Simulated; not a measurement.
# SnPtSe3: a trial structure relaxed

The task: take a trial cell of SnPtSe3 to zero force and stress.

Method: DFT PBE, scalar-relativistic, plane waves, PAW.

2 further runs of the same task are left out: 1 that didn't finish, 1 set aside as unsound or not needed.

### 1 Starting point

The structure is hexagonal, space group P-62m (No. 189). Conventional cell: a = 4.782 Å, b = 4.782 Å, c = 4.383 Å, α = 90.00°, β = 90.00°, γ = 120.00°. Sn (site symmetry -62m) has 3 Se at 1.16 Å as nearest neighbours. Around Pt (site symmetry -62m) lie 2 Sn at 2.19 Å and 6 Se at 2.48 Å. Se (site symmetry m2m) has 1 Sn at 1.16 Å as nearest neighbours.

As a file:

```cif
data_structure
_symmetry_space_group_name_H-M 'P-62m'
_symmetry_Int_Tables_number 189
_cell_length_a 4.7819
_cell_length_b 4.7819
_cell_length_c 4.3826
_cell_angle_alpha 90.000
_cell_angle_beta 90.000
_cell_angle_gamma 120.000
_cell_volume 86.79
loop_
_atom_site_label
_atom_site_type_symbol
_atom_site_symmetry_multiplicity
_atom_site_Wyckoff_symbol
_atom_site_fract_x
_atom_site_fract_y
_atom_site_fract_z
_atom_site_occupancy
Sn1 Sn 1 a 0.00000 0.00000 0.00000 1
Pt1 Pt 1 b 0.00000 0.00000 0.50000 1
Se1 Se 3 f 0.24289 0.00000 0.00000 1
```

Recipe of the guess: random cell by space group and Wyckoff sites (P-62m, No. 189). The dimensions are guesses.

### 2 A first look at the guess

The input, input.yaml:

```yaml
crystal:
  lattice:
    - [4.78190538, 0.0, 0.0]
    - [-2.39095269, 4.14125154, 0.0]
    - [0.0, 0.0, 4.38257158]
  atoms:
    - { symbol: Sn, position: [0.0, 0.0, 0.0] }
    - { symbol: Pt, position: [0.0, 0.0, 0.5] }
    - { symbol: Se, position: [0.24289277, 0.0, 0.0] }
    - { symbol: Se, position: [0.0, 0.24289277, 0.0] }
    - { symbol: Se, position: [0.75710723, 0.75710723, 0.0] }
basis:
  ecutwfc: 420
kpoints:
  mp_grid: { grid: [6, 6, 4] }
hamiltonian:
  xc: pbe
scf:
  occupations: { method: gaussian, width: 0.1 }
  lower_state_search: "off"
output:
  forces: true
  stress: true
  eigenvalues: true
```

The run is started by

```console
$ dft run input.yaml --threads 1 --pin off --max-ram 2560MiB --backend cpu --events-out ev --progress --plain --runs-dir out
```

Output, shortened:

```text
[...]
SCF converged after 14 iterations
Free energy (F): -34595.174601 eV
[...]
E sigma→0 (E₀):  -34595.168347 eV
Entropy (-TS):   -0.012508 eV (-2.502 meV/atom)
Fermi energy:    17.369876 eV
[...]
--- Forces (eV/Å), atoms counted from 1 ---
  atom   1  Sn    -0.00000000     0.00000000     0.00000000
  atom   2  Pt     0.00000000    -0.00000000     0.00000000
  atom   3  Se   542.76146374    -0.00000000     0.00000000
  atom   4  Se  -271.38073187   470.04521579     0.00000000
  atom   5  Se  -271.38073187  -470.04521579     0.00000000
[...]
--- Stress (GPa, compression-positive) ---
     1752.210292      -0.000000      -0.000000
       -0.000000    1752.210292      -0.000000
       -0.000000      -0.000000     118.577545
  P = ⅓ Tr σ = 1207.6660 GPa (12076.660 kbar)
--- Band table (eV; the first three rows and the last of 21) ---
[...]
```

Run time: 36 s. Hardware: 1 thread of Intel Xeon Platinum 8259CL at 2.50GHz (Skylake/Cascade Lake), shared host; peak memory 0.45 GiB.

Read-out: pressure 1207.7 GPa, largest force 542.76 eV/Å, gap on this mesh none (metal). A guess like this is first relaxed loosely on the coarse mesh.

### 3 Spin check on a coarse mesh

Edit input.yaml of step 2 so:

```diff
@@ -7,3 +7,3 @@
     - { symbol: Sn, position: [0.0, 0.0, 0.0] }
-    - { symbol: Pt, position: [0.0, 0.0, 0.5] }
+    - { symbol: Pt, position: [0.0, 0.0, 0.5], spin: 1.0 }
     - { symbol: Se, position: [0.24289277, 0.0, 0.0] }
@@ -24 +24,4 @@
   eigenvalues: true
+  populations: true
+magnetization:
+  spin_polarized: true
```

The run is started by

```console
$ dft run input.yaml --threads 1 --pin off --max-ram 2560MiB --backend cpu --events-out ev --progress --plain --runs-dir out
```

Output, shortened:

```text
[...]
SCF converged after 16 iterations
Magnetization: 0.0000 μB (40.0000 up, 40.0000 down)
Absolute magnetization: 0.0000 μB (∫|ρ↑−ρ↓|, with the PAW one-centre terms)
Spin contamination: 0.0000 ħ² per cell (⟨S²⟩ above its minimum at these occupations)
[...]
       -0.000000    1752.209773      -0.000000
       -0.000000      -0.000000     118.577046
  P = ⅓ Tr σ = 1207.6655 GPa (12076.655 kbar)
--- Band table (eV; the first three rows and the last of 42) ---
[...]
--- Löwdin populations: 5 sites ---
  site symbol       q [e]    m [muB]
     0     Sn     12.8364     0.0000
     1     Pt     18.5637     0.0000
     2     Se     15.6310     0.0000
     3     Se     15.6310     0.0000
     4     Se     15.6310     0.0000
  spilling = 0.021335 (of n_electrons = 80.000000)
```

It took 42 s on 1 thread of Intel Xeon Platinum 8259CL at 2.50GHz (Skylake/Cascade Lake), shared host; peak memory 0.49 GiB.

Per atom:

```
atom  Löwdin electrons
 Sn1             12.84
 Pt2             18.56
 Se3             15.63
 Se4             15.63
 Se5             15.63
```

The Löwdin counts miss 1.71 of the 80 electrons, which the atomic orbitals do not span, so they are no charges.

The same cell is solved with trial moments on Pt. The largest site moment that stays is 0.00 μB and the cell's total 0.00 μB. The workflow keeps spin only above 0.25 μB on a site, so the next run goes without spin.

(Part 1 of 4 ends here.)
